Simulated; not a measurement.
**In: relaxing cell and atoms**

The task, for In: one run (relaxing cell and atoms).

Computed with an electronic-structure code (DFT PBE, scalar-relativistic, plane waves, PAW, unless a step's input says otherwise).

**1. Starting point**

It takes space group I4/mmm (No. 139, tetragonal). Conventional cell: a = 3.252 Å, b = 3.252 Å, c = 4.950 Å, α = 90.00°, β = 90.00°, γ = 90.00°. In (site symmetry 4/mmm) has 12 In at 3.25 to 3.38 Å as nearest neighbours.

As a file:

```
In
1.0
    -1.62600    1.62600    2.47500
     1.62600   -1.62600    2.47500
     1.62600    1.62600   -2.47500
In
1
Direct
  0.00000 0.00000 0.00000
```

**2. Relaxing cell and atoms: In, no spin**

Contents of input.yaml:

```yaml
crystal:
  lattice:
    - [-1.626, 1.626, 2.475]
    - [1.626, -1.626, 2.475]
    - [1.626, 1.626, -2.475]
  atoms:
    - { symbol: In, position: [0.0, 0.0, 0.0] }
scf:
  occupations: { method: gaussian, width: 0.1 }
output:
  forces: true
  stress: true
  eigenvalues: true
  write_density: true
  write_potential: true
  elf: true
  volumetric_format: npy
kpoints:
  mp_grid: { grid: [36, 36, 36] }
hamiltonian:
  xc: pbe
relax:
  f_tol: 0.003
  max_steps: 60
  cell: { stress_tol: 0.02 }
```

The run is started by

```
$ dft run input.yaml --threads 4 --pin off --max-ram 8192MiB --backend cpu --events-out ev --progress --plain --runs-dir out
```

The log of the run:

```text
Warning: RAYON_NUM_THREADS=4 ignored (pool sized by the plan → 4); use --threads N
Engine: dft, x86_64-unknown-linux-gnu
Pseudopotentials: kind: paw
Pseudopotential: In, paw, valence charge 13, recommended cutoff 420 eV (normal), In.paw
Functional definition: PBE
  parameter kappa = 0.804
  parameter beta = 0.06672455060314922
  exchange = pbe_x(kappa = kappa, mu = beta*pi^2/3)
  correlation = pbe_c(beta = beta)
Crystal: 1 atoms, lattice volume = 26.174 Å³
Basis set: ecut = 420 eV, 533 PW (Γ), exchange–correlation on 48×48×48 points (8 copies of the dense FFT grid, shifted against one another)
Bands: 11, of which v1, the nominal top of the filled ones, is band 7 counted from 1 (6 counted from 0)
Symmetry: 16 space group operations
Space group: I4/mmm (ITA 139), of the structure as read, at distance tolerance 3.0e-5 Å
k-points: 3349 of 46656
Non-local potential: In, projectors of the file, l = 0: 2, l = 1: 2, l = 2: 2, l = 3: 2
PAW form: soft (Blöchl's): semilocal exchange-correlation on the pseudo side does not see the compensation charge
PAW one-centre angular grid: In, 590 points (default); XC on 64 Gauss nodes
Initial density: superposition of atomic densities (neutral atoms: chi_scale 0, normalization atom), corrected by the library's trained network
Initial wavefunctions: pseudopotential atomic-orbital guess
Functional: x = pbe(κ = 0.804, μ = 0.2195149727645171), c = pbe(β = 0.06672455060314922)
SCF iter   1: F=—  HF=-5597.839507 eV  |F-HF|=—  |Δ(HF+E_count)|=         —  Δρ=9.74e-4  dr2=1.78e-4  ethr=1.77e-3  ⟨swp⟩=5.0  Hψ=216856  notcnv=0
preconditioner: auto → none  [metal: Δε(μ)=0.002 eV  Ē_g=19.719 eV  σ=0.100 eV  W_gap=0.01  n_scr=8 (ndim 8)  ℏωp=26.2 eV  f_vac=0.000  D(μ)=0.44/eV (n_scr^D=0)  sad-step TF]
SCF iter   2: F=—  HF=-5597.839085 eV  |F-HF|=—  |Δ(HF+E_count)|=   4.21e-4  Δρ=5.52e-4  dr2=8.33e-5  ethr=1.37e-6  ⟨swp⟩=2.0  Hψ=81365  notcnv=0
SCF iter   3: F=—  HF=-5597.839117 eV  |F-HF|=—  |Δ(HF+E_count)|=   3.19e-5  Δρ=4.79e-4  dr2=3.97e-5  ethr=6.41e-7  ⟨swp⟩=2.0  Hψ=57127  notcnv=0
SCF iter   4: F=—  HF=-5597.839097 eV  |F-HF|=—  |Δ(HF+E_count)|=   2.05e-5  Δρ=1.42e-4  dr2=3.27e-6  ethr=3.05e-7  ⟨swp⟩=2.3  Hψ=56751  notcnv=0
SCF iter   5: F=—  HF=-5597.839096 eV  |F-HF|=—  |Δ(HF+E_count)|=   6.03e-7  Δρ=1.27e-4  dr2=2.52e-6  ethr=2.52e-8  ⟨swp⟩=2.0  Hψ=57141  notcnv=0
SCF iter   6: F=—  HF=-5597.839095 eV  |F-HF|=—  |Δ(HF+E_count)|=   1.15e-6  Δρ=6.36e-5  dr2=6.18e-7  ethr=1.94e-8  ⟨swp⟩=2.0  Hψ=52660  notcnv=0
SCF iter   7: F=-5597.839095 eV  HF=-5597.839095 eV  |F-HF|=4.43e-8  |Δ(HF+E_count)|=   3.69e-7  Δρ=1.50e-5  dr2=3.46e-8  ethr=7.69e-10  ⟨swp⟩=7.8  Hψ=215241  notcnv=0
SCF 1 converged in 7 iterations: F = -5597.839095 eV  dr2 = 3.46e-8
relax step   1: F+E_penalty+E_count = -5597.83909466 eV  Δ(F+E_penalty+E_count) = +0.000e0 eV  max|allowed force component| = 0.000e0 eV/Å  Δτ_max = 0.0000 Å  P = +1.966 GPa  Ω = 26.174 Å³  (7 SCF iters, dr2 threshold 1.00e-7 eV, accepted)
Crystal: 1 atoms, lattice volume = 27.308 Å³
Basis set: ecut = 420 eV, 549 PW (Γ), exchange–correlation on 48×48×48 points (8 copies of the dense FFT grid, shifted against one another)
Initial density: handed on by an earlier stage of this run
Initial wavefunctions: those handed on with the density
iter 1 solved again at ethr=1.59e-6 eV; its pass at ethr=3.10e-3 eV (dr2=2.07e-4 eV) is discarded
SCF iter   1: F=—  HF=-5597.846459 eV  |F-HF|=—  |Δ(HF+E_count)|=         —  Δρ=8.34e-4  dr2=2.39e-4  ethr=1.59e-6  ⟨swp⟩=2.6  Hψ=335878  notcnv=0
preconditioner: auto → none  [metal: Δε(μ)=0.003 eV  Ē_g=19.503 eV  σ=0.100 eV  W_gap=0.02  n_scr=8 (ndim 8)  ℏωp=25.6 eV  f_vac=0.000  D(μ)=0.44/eV (n_scr^D=0)]
SCF iter   2: F=—  HF=-5597.846396 eV  |F-HF|=—  |Δ(HF+E_count)|=   6.33e-5  Δρ=4.83e-4  dr2=3.41e-5  ethr=1.59e-6  ⟨swp⟩=2.5  Hψ=61598  notcnv=0
SCF iter   3: F=—  HF=-5597.846396 eV  |F-HF|=—  |Δ(HF+E_count)|=   1.01e-7  Δρ=1.21e-4  dr2=3.07e-6  ethr=2.62e-7  ⟨swp⟩=1.0  Hψ=36839  notcnv=0
SCF iter   4: F=-5597.846396 eV  HF=-5597.846396 eV  |F-HF|=3.58e-9  |Δ(HF+E_count)|=   2.43e-7  Δρ=7.50e-6  dr2=1.17e-8  ethr=7.69e-10  ⟨swp⟩=7.4  Hψ=272283  notcnv=0
SCF 2 converged in 4 iterations: F = -5597.846396 eV  dr2 = 1.17e-8
relax step   2: F+E_penalty+E_count = -5597.84639635 eV  Δ(F+E_penalty+E_count) = -7.302e-3 eV  max|allowed force component| = 0.000e0 eV/Å  Δτ_max = 0.0000 Å  P = +0.248 GPa  Ω = 27.308 Å³  energy of the carried Pulay correction = -3.008e-4 eV  (4 SCF iters, dr2 threshold 1.00e-7 eV, accepted)
Crystal: 1 atoms, lattice volume = 27.483 Å³
iter 1 solved again at ethr=2.86e-8 eV; its pass at ethr=3.10e-3 eV (dr2=3.72e-6 eV) is discarded
SCF iter   1: F=—  HF=-5597.846523 eV  |F-HF|=—  |Δ(HF+E_count)|=         —  Δρ=1.27e-4  dr2=5.38e-6  ethr=2.86e-8  ⟨swp⟩=3.0  Hψ=318920  notcnv=0
preconditioner: auto → none  [metal: Δε(μ)=0.001 eV  Ē_g=19.451 eV  σ=0.100 eV  W_gap=0.01  n_scr=8 (ndim 8)  ℏωp=25.5 eV  f_vac=0.000  D(μ)=0.43/eV (n_scr^D=0)]
SCF iter   2: F=—  HF=-5597.846522 eV  |F-HF|=—  |Δ(HF+E_count)|=   1.09e-6  Δρ=7.40e-5  dr2=8.21e-7  ethr=2.86e-8  ⟨swp⟩=2.2  Hψ=58621  notcnv=0
SCF iter   3: F=-5597.846522 eV  HF=-5597.846522 eV  |F-HF|=4.57e-9  |Δ(HF+E_count)|=   7.73e-8  Δρ=1.80e-5  dr2=7.03e-8  ethr=7.69e-10  ⟨swp⟩=7.6  Hψ=238016  notcnv=0
SCF 3 converged in 3 iterations: F = -5597.846522 eV  dr2 = 7.03e-8
relax step   3: F+E_penalty+E_count = -5597.84652162 eV  Δ(F+E_penalty+E_count) = -1.253e-4 eV  max|allowed force component| = 0.000e0 eV/Å  Δτ_max = 0.0000 Å  P = +0.020 GPa  Ω = 27.483 Å³  energy of the carried Pulay correction = -3.453e-4 eV  (3 SCF iters, dr2 threshold 1.00e-7 eV, accepted)
Crystal: 1 atoms, lattice volume = 27.514 Å³
iter 1 solved again at ethr=1.14e-8 eV; its pass at ethr=3.10e-3 eV (dr2=1.48e-6 eV) is discarded
SCF iter   1: F=—  HF=-5597.846536 eV  |F-HF|=—  |Δ(HF+E_count)|=         —  Δρ=5.27e-5  dr2=7.63e-7  ethr=1.14e-8  ⟨swp⟩=3.2  Hψ=316036  notcnv=0
preconditioner: auto → none  [metal: Δε(μ)=0.003 eV  Ē_g=19.442 eV  σ=0.100 eV  W_gap=0.02  n_scr=8 (ndim 8)  ℏωp=25.5 eV  f_vac=0.000  D(μ)=0.43/eV (n_scr^D=0)]
SCF iter   2: F=—  HF=-5597.846536 eV  |F-HF|=—  |Δ(HF+E_count)|=   9.66e-8  Δρ=2.97e-5  dr2=1.52e-7  ethr=5.87e-9  ⟨swp⟩=2.0  Hψ=58121  notcnv=0
SCF iter   3: F=—  HF=-5597.846536 eV  |F-HF|=—  |Δ(HF+E_count)|=   3.55e-8  Δρ=5.64e-6  dr2=9.15e-9  ethr=1.17e-9  ⟨swp⟩=2.0  Hψ=54293  notcnv=0
SCF iter   4: F=-5597.846536 eV  HF=-5597.846536 eV  |F-HF|=3.64e-11  |Δ(HF+E_count)|=  7.20e-10  Δρ=7.03e-7  dr2=7.73e-11  ethr=6.31e-11  ⟨swp⟩=7.1  Hψ=167654  notcnv=0
SCF 4 converged in 4 iterations: F = -5597.846536 eV  dr2 = 7.73e-11
relax step   4: F+E_penalty+E_count = -5597.84653582 eV  Δ(F+E_penalty+E_count) = -1.419e-5 eV  max|allowed force component| = 0.000e0 eV/Å  Δτ_max = 0.0000 Å  P = -0.019 GPa  Ω = 27.514 Å³  energy of the carried Pulay correction = -3.532e-4 eV  (4 SCF iters, dr2 threshold 8.21e-9 eV, accepted)
Crystal: 1 atoms, lattice volume = 27.545 Å³
iter 1 solved again at ethr=8.66e-8 eV; its pass at ethr=3.10e-3 eV (dr2=1.13e-5 eV) is discarded
SCF iter   1: F=—  HF=-5597.846565 eV  |F-HF|=—  |Δ(HF+E_count)|=         —  Δρ=9.48e-5  dr2=2.42e-6  ethr=8.66e-8  ⟨swp⟩=3.2  Hψ=316605  notcnv=0
preconditioner: auto → none  [metal: Δε(μ)=0.002 eV  Ē_g=19.435 eV  σ=0.100 eV  W_gap=0.01  n_scr=8 (ndim 8)  ℏωp=25.5 eV  f_vac=0.000  D(μ)=0.43/eV (n_scr^D=0)]
SCF iter   2: F=—  HF=-5597.846566 eV  |F-HF|=—  |Δ(HF+E_count)|=   2.76e-7  Δρ=4.86e-5  dr2=5.31e-7  ethr=1.86e-8  ⟨swp⟩=1.1  Hψ=37794  notcnv=0
SCF iter   3: F=—  HF=-5597.846566 eV  |F-HF|=—  |Δ(HF+E_count)|=   1.50e-7  Δρ=1.12e-5  dr2=2.76e-8  ethr=4.08e-9  ⟨swp⟩=2.0  Hψ=57892  notcnv=0
SCF iter   4: F=-5597.846566 eV  HF=-5597.846566 eV  |F-HF|=1.77e-10  |Δ(HF+E_count)|=   9.38e-9  Δρ=1.66e-6  dr2=4.21e-10  ethr=1.36e-10  ⟨swp⟩=8.0  Hψ=213226  notcnv=0
SCF 5 converged in 4 iterations: F = -5597.846566 eV  dr2 = 4.21e-10
relax step   5: F+E_penalty+E_count = -5597.84656566 eV  Δ(F+E_penalty+E_count) = -2.984e-5 eV  max|allowed force component| = 0.000e0 eV/Å  Δτ_max = 0.0000 Å  P = -0.057 GPa  Ω = 27.545 Å³  energy of the carried Pulay correction = -3.613e-4 eV  (4 SCF iters, dr2 threshold 1.77e-8 eV, accepted)
Crystal: 1 atoms, lattice volume = 27.503 Å³
iter 1 solved again at ethr=1.91e-8 eV; its pass at ethr=3.10e-3 eV (dr2=2.49e-6 eV) is discarded
SCF iter   1: F=—  HF=-5597.846591 eV  |F-HF|=—  |Δ(HF+E_count)|=         —  Δρ=4.68e-5  dr2=6.23e-7  ethr=1.91e-8  ⟨swp⟩=3.1  Hψ=316214  notcnv=0
preconditioner: auto → none  [metal: Δε(μ)=0.002 eV  Ē_g=19.441 eV  σ=0.100 eV  W_gap=0.01  n_scr=8 (ndim 8)  ℏωp=25.5 eV  f_vac=0.000  D(μ)=0.43/eV (n_scr^D=0)]
SCF iter   2: F=—  HF=-5597.846592 eV  |F-HF|=—  |Δ(HF+E_count)|=   1.33e-7  Δρ=2.44e-5  dr2=1.27e-7  ethr=4.79e-9  ⟨swp⟩=2.0  Hψ=56065  notcnv=0
SCF iter   3: F=-5597.846592 eV  HF=-5597.846592 eV  |F-HF|=4.03e-9  |Δ(HF+E_count)|=   3.12e-8  Δρ=5.28e-6  dr2=7.23e-9  ethr=1.35e-10  ⟨swp⟩=6.5  Hψ=219391  notcnv=0
SCF 6 converged in 3 iterations: F = -5597.846592 eV  dr2 = 7.23e-9
relax step   6: F+E_penalty+E_count = -5597.84659164 eV  Δ(F+E_penalty+E_count) = -2.598e-5 eV  max|allowed force component| = 0.000e0 eV/Å  Δτ_max = 0.0000 Å  P = -0.003 GPa  Ω = 27.503 Å³  energy of the carried Pulay correction = -3.508e-4 eV  (3 SCF iters, dr2 threshold 1.76e-8 eV, accepted)
Crystal: 1 atoms, lattice volume = 27.500 Å³
iter 1 solved again at ethr=3.63e-9 eV; its pass at ethr=3.10e-3 eV (dr2=4.72e-7 eV) is discarded
SCF iter   1: F=—  HF=-5597.846593 eV  |F-HF|=—  |Δ(HF+E_count)|=         —  Δρ=2.10e-5  dr2=1.11e-7  ethr=3.63e-9  ⟨swp⟩=3.2  Hψ=316652  notcnv=0
preconditioner: auto → none  [metal: Δε(μ)=0.001 eV  Ē_g=19.442 eV  σ=0.100 eV  W_gap=0.01  n_scr=8 (ndim 8)  ℏωp=25.5 eV  f_vac=0.000  D(μ)=0.43/eV (n_scr^D=0)]
SCF iter   2: F=—  HF=-5597.846593 eV  |F-HF|=—  |Δ(HF+E_count)|=   1.47e-7  Δρ=1.05e-5  dr2=2.55e-8  ethr=8.52e-10  ⟨swp⟩=1.0  Hψ=36839  notcnv=0
SCF iter   3: F=—  HF=-5597.846593 eV  |F-HF|=—  |Δ(HF+E_count)|=   9.10e-9  Δρ=2.11e-6  dr2=9.31e-10  ethr=1.96e-10  ⟨swp⟩=2.3  Hψ=53487  notcnv=0
SCF iter   4: F=—  HF=-5597.846593 eV  |F-HF|=—  |Δ(HF+E_count)|=  3.37e-10  Δρ=3.11e-7  dr2=1.58e-11  ethr=7.16e-12  ⟨swp⟩=2.0  Hψ=56584  notcnv=0
SCF iter   5: F=-5597.846593 eV  HF=-5597.846593 eV  |F-HF|=3.64e-12  |Δ(HF+E_count)|=  4.55e-12  Δρ=2.04e-8  dr2=6.82e-14  ethr=1.00e-12  ⟨swp⟩=5.1  Hψ=124381  notcnv=0
SCF 7 converged in 5 iterations: F = -5597.846593 eV  dr2 = 6.82e-14
relax step   7: F+E_penalty+E_count = -5597.84659300 eV  Δ(F+E_penalty+E_count) = -1.359e-6 eV  max|allowed force component| = 0.000e0 eV/Å  Δτ_max = 0.0000 Å  P = -0.000 GPa  Ω = 27.500 Å³  energy of the carried Pulay correction = -3.503e-4 eV  (5 SCF iters, accepted)
Initial wavefunctions: pseudopotential atomic-orbital guess (no wavefunctions were taken with the density)
iter 1 solved again at ethr=4.66e-8 eV; its pass at ethr=3.10e-3 eV (dr2=6.06e-6 eV) is discarded
SCF iter   1: F=—  HF=-5597.846919 eV  |F-HF|=—  |Δ(HF+E_count)|=         —  Δρ=9.37e-5  dr2=4.63e-7  ethr=4.66e-8  ⟨swp⟩=3.6  Hψ=328096  notcnv=0
SCF iter   2: F=—  HF=-5597.846919 eV  |F-HF|=—  |Δ(HF+E_count)|=   4.69e-7  Δρ=4.04e-5  dr2=8.60e-8  ethr=3.56e-9  ⟨swp⟩=2.0  Hψ=53873  notcnv=0
SCF iter   3: F=—  HF=-5597.846920 eV  |F-HF|=—  |Δ(HF+E_count)|=   1.28e-7  Δρ=1.05e-5  dr2=4.61e-9  ethr=6.62e-10  ⟨swp⟩=2.0  Hψ=42401  notcnv=0
SCF iter   4: F=—  HF=-5597.846920 eV  |F-HF|=—  |Δ(HF+E_count)|=   1.09e-8  Δρ=1.16e-6  dr2=1.29e-10  ethr=3.55e-11  ⟨swp⟩=2.0  Hψ=58597  notcnv=0
SCF iter   5: F=-5597.846920 eV  HF=-5597.846920 eV  |F-HF|=2.73e-12  |Δ(HF+E_count)|=  1.54e-10  Δρ=4.71e-8  dr2=2.75e-13  ethr=1.00e-12  ⟨swp⟩=4.1  Hψ=160671  notcnv=0
SCF 8 converged in 5 iterations: F = -5597.846920 eV  dr2 = 2.75e-13
relax step   8: F+E_penalty+E_count = -5597.84691953 eV  Δ(F+E_penalty+E_count) = -3.265e-4 eV  max|allowed force component| = 0.000e0 eV/Å  Δτ_max = 0.0000 Å  P = -0.007 GPa  Ω = 27.500 Å³  stress off target by 8.31e-3 GPa  SCF on the basis re-selected at this cell (its energy is not comparable with the rows above)  (5 SCF iters)
basis re-selected at this cell: Δ(F+E_penalty+E_count) = -3.265e-4 eV, ΔP = -0.007 GPa vs the last step (what re-selecting the basis moved, of the pressure what is left beyond the Pulay correction that the steps carried, after the strain that the cell walked since its last selection, with what the two solves' SCF thresholds leave and, on support functions, any second-order correction that the steps lacked; it is no measure of the basis error at this ecutwfc). This SCF's stress stands 8.31e-3 GPa from its target on what of the cell is left free (relax.cell.stress_tol is 2.00e-2 GPa) and its largest allowed force component is 0.00e0 eV/Å (relax.f_tol is 3.00e-3 eV/Å): within both
SCF converged after 5 iterations
Free energy (F): -5597.846920 eV
Harris-Foulkes:  -5597.846920 eV  (|F-HF|=2.73e-12)
Internal energy: -5597.844774 eV  (E = F + TS)
E sigma→0 (E₀):  -5597.845847 eV
Entropy (-TS):   -0.002146 eV (-2.146 meV/atom)
Fermi energy:    9.574381 eV
--- Per-component energies (eV) ---
  E_band       = -31.607248
  E_kinetic    = 240.835078
  E_local      = -1105.319475  (includes V_loc(G=0)·N_el)
  E_nonlocal   = 366.028975
  E_hartree    = 432.644156
  E_xc         = -215.811698
  E_vxc        = -99.708248  (∫ρ·V_xc dr)
  E_paw        = -4151.997750  (= ΣΔE_a)
  E_vpaw       = -298.731900  (= ΣTr[D̂ρ^β])
  E_aug_tail   = 0.000025  (compensation charges beyond the density's cutoff)
  E_ewald      = -1164.224085
  E_smearing   = -0.002146  (= −TS)
  E_closure    = 0.000000  (closes the sum)
  Σ components = -5597.846920   (vs F -5597.846920, Δ=0.00e0)
--- Forces (eV/Å), atoms counted from 1 ---
  atom   1  In     0.00000000     0.00000000     0.00000000
  max |Σ_I F_I| component: 1.97e-31 eV/Å
--- Stress (GPa, compression-positive) ---
       -0.008310      -0.000000      -0.000000
       -0.000000      -0.008310       0.000000
       -0.000000       0.000000      -0.005189
  P = ⅓ Tr σ = -0.0073 GPa (-0.073 kbar)
--- Band table (eV; the first three rows and the last of 3349) ---
  k-point 0: bands = ["-5.0632", "-4.9896", "-4.9896", "-4.9036", "-4.8301", "0.3673", "19.6723", "19.6723", "19.7997", "21.0141", "23.0912"]
  k-point 1: bands = ["-5.0604", "-4.9911", "-4.9877", "-4.9029", "-4.8312", "0.3898", "19.5061", "19.5788", "19.6374", "20.8720", "23.2833"]
  k-point 2: bands = ["-5.0520", "-4.9957", "-4.9821", "-4.9009", "-4.8346", "0.4572", "19.0899", "19.2307", "19.3221", "20.5373", "23.7770"]
  k-point 3348: bands = ["-5.2204", "-5.1159", "-4.7336", "-4.7021", "-4.7021", "6.7470", "7.1620", "14.0398", "14.0398", "17.3162", "17.4300"]
--- Relaxed structure (7 steps of the walk, 7 accepted, 1 SCFs on fresh bases) ---
  F+E_penalty+E_count = -5597.84691953 eV   max|allowed force component| = 0.000e0 eV/Å   (the final SCF, on the basis selected at the relaxed cell)
  cell:  # Å, volume = 27.5003 Å³
    - [-1.6610050305453652, 1.6610050305453652, 2.49192974415455]
    - [1.6610050305453652, -1.6610050305453652, 2.49192974415455]
    - [1.6610050305453652, 1.6610050305453652, -2.49192974415455]
  atoms:
    - { symbol: In, position: [0.0, 0.0, 0.0] }
```

Run time: 100 s. Hardware: 4 threads of Intel Xeon Platinum 8375C at 2.90GHz (Ice Lake), shared host; peak memory 1.4 GiB.

The steps of the relaxation:

| step | energy from step 1 (eV/cell) | largest force component (eV/Å) | pressure (GPa) | volume (Å³) |
| --- | --- | --- | --- | --- |
| 1 | 0.0000 | 0.0000 | 1.97 | 26.17 |
| 2 | -0.0073 | 0.0000 | 0.25 | 27.31 |
| 3 | -0.0074 | 0.0000 | 0.02 | 27.48 |
| 4 | -0.0074 | 0.0000 | -0.02 | 27.51 |
| 5 | -0.0075 | 0.0000 | -0.06 | 27.54 |
| 6 | -0.0075 | 0.0000 | 0.00 | 27.50 |
| 7 | -0.0075 | 0.0000 | 0.00 | 27.50 |
| 8 | -0.0078 | 0.0000 | -0.01 | 27.50 |

Step 1 is the start. Step 8 repeats the geometry before it on a plane-wave basis chosen anew for that cell, so its energy need not be comparable with the rows above.

Lengths and angles in the start's conventional setting:

|  | before | after | change |
| --- | --- | --- | --- |
| a (Å) | 3.252 | 3.322 | +2.2 % |
| b (Å) | 3.252 | 3.322 | +2.2 % |
| c (Å) | 4.950 | 4.984 | +0.7 % |
| volume (Å³/atom) | 26.17 | 27.50 | +5.1 % |
| shortest distance (Å) | 3.252 | 3.322 | +2.2 % |
| space group (0.01 Å) | I4/mmm | I4/mmm | same |

Forces and stress were held to the start's 16 operations: a distortion of lower symmetry was not tested.

Axes a, b and c in the maps are those of this run's conventional cell (a, b, c = 3.322, 3.322, 4.984 Å).

Density in a lattice plane of the grid's cell (edges 3.32 and 4.98 Å, at 0.000 of the third edge), which holds In.

Ten even steps from ' ' (0.05 e/Å³) to '@' (12.95 e/Å³):
```
##**--..                  ..--**
----::..                  ..::--
....                          ..
                                
                                
                                
                                
                                
                                
                                
                                
                                
                                
                                
                                
                                
....                          ..
----::..                  ..::--
##**--..                  ..--**
@@%%++::                  ::++%%
```
Columns run along the first of these edges and rows up along the second, over one cell in 16 and 20 even steps from the bottom left corner. Atoms in the plane (fractional): In at (0.00, 0.00).

ELF in the same plane.

Ten even steps from '0' (0.00) to '9' (0.29):
```
0026989999989620
2369989999989963
8999899999998999
9988899888998889
8888988888889888
8888888888888888
6666788999887666
4456789999987654
3345789999987543
3345789999987543
3345789999987543
4456789999987654
6666788999887666
8888888888888888
8888988888889888
9988899888998889
8999899999998999
2369989999989963
0026989999989620
0015998999899510
```
Columns run along the first of these edges and rows up along the second, over one cell in 16 and 20 even steps from the bottom left corner. Atoms in the plane (fractional): In at (0.00, 0.00).

Both are smooth fields of the valence electrons: close to the nuclei they are not physical.

**3. Results**

```
step  volume (Å³/atom)  pressure (GPa)  energy (eV)  gap on the mesh (eV)   time
   2             27.50             0.0    -5597.846                  0.00  100 s
```

```
                           quantity                                                                      value
relaxed cell, step 2 (conventional)  a = 3.322 Å, b = 3.322 Å, c = 4.984 Å, α = 90.00°, β = 90.00°, γ = 90.00°
```

In words: The values hold for the settings typed; their convergence was not tested in this session.
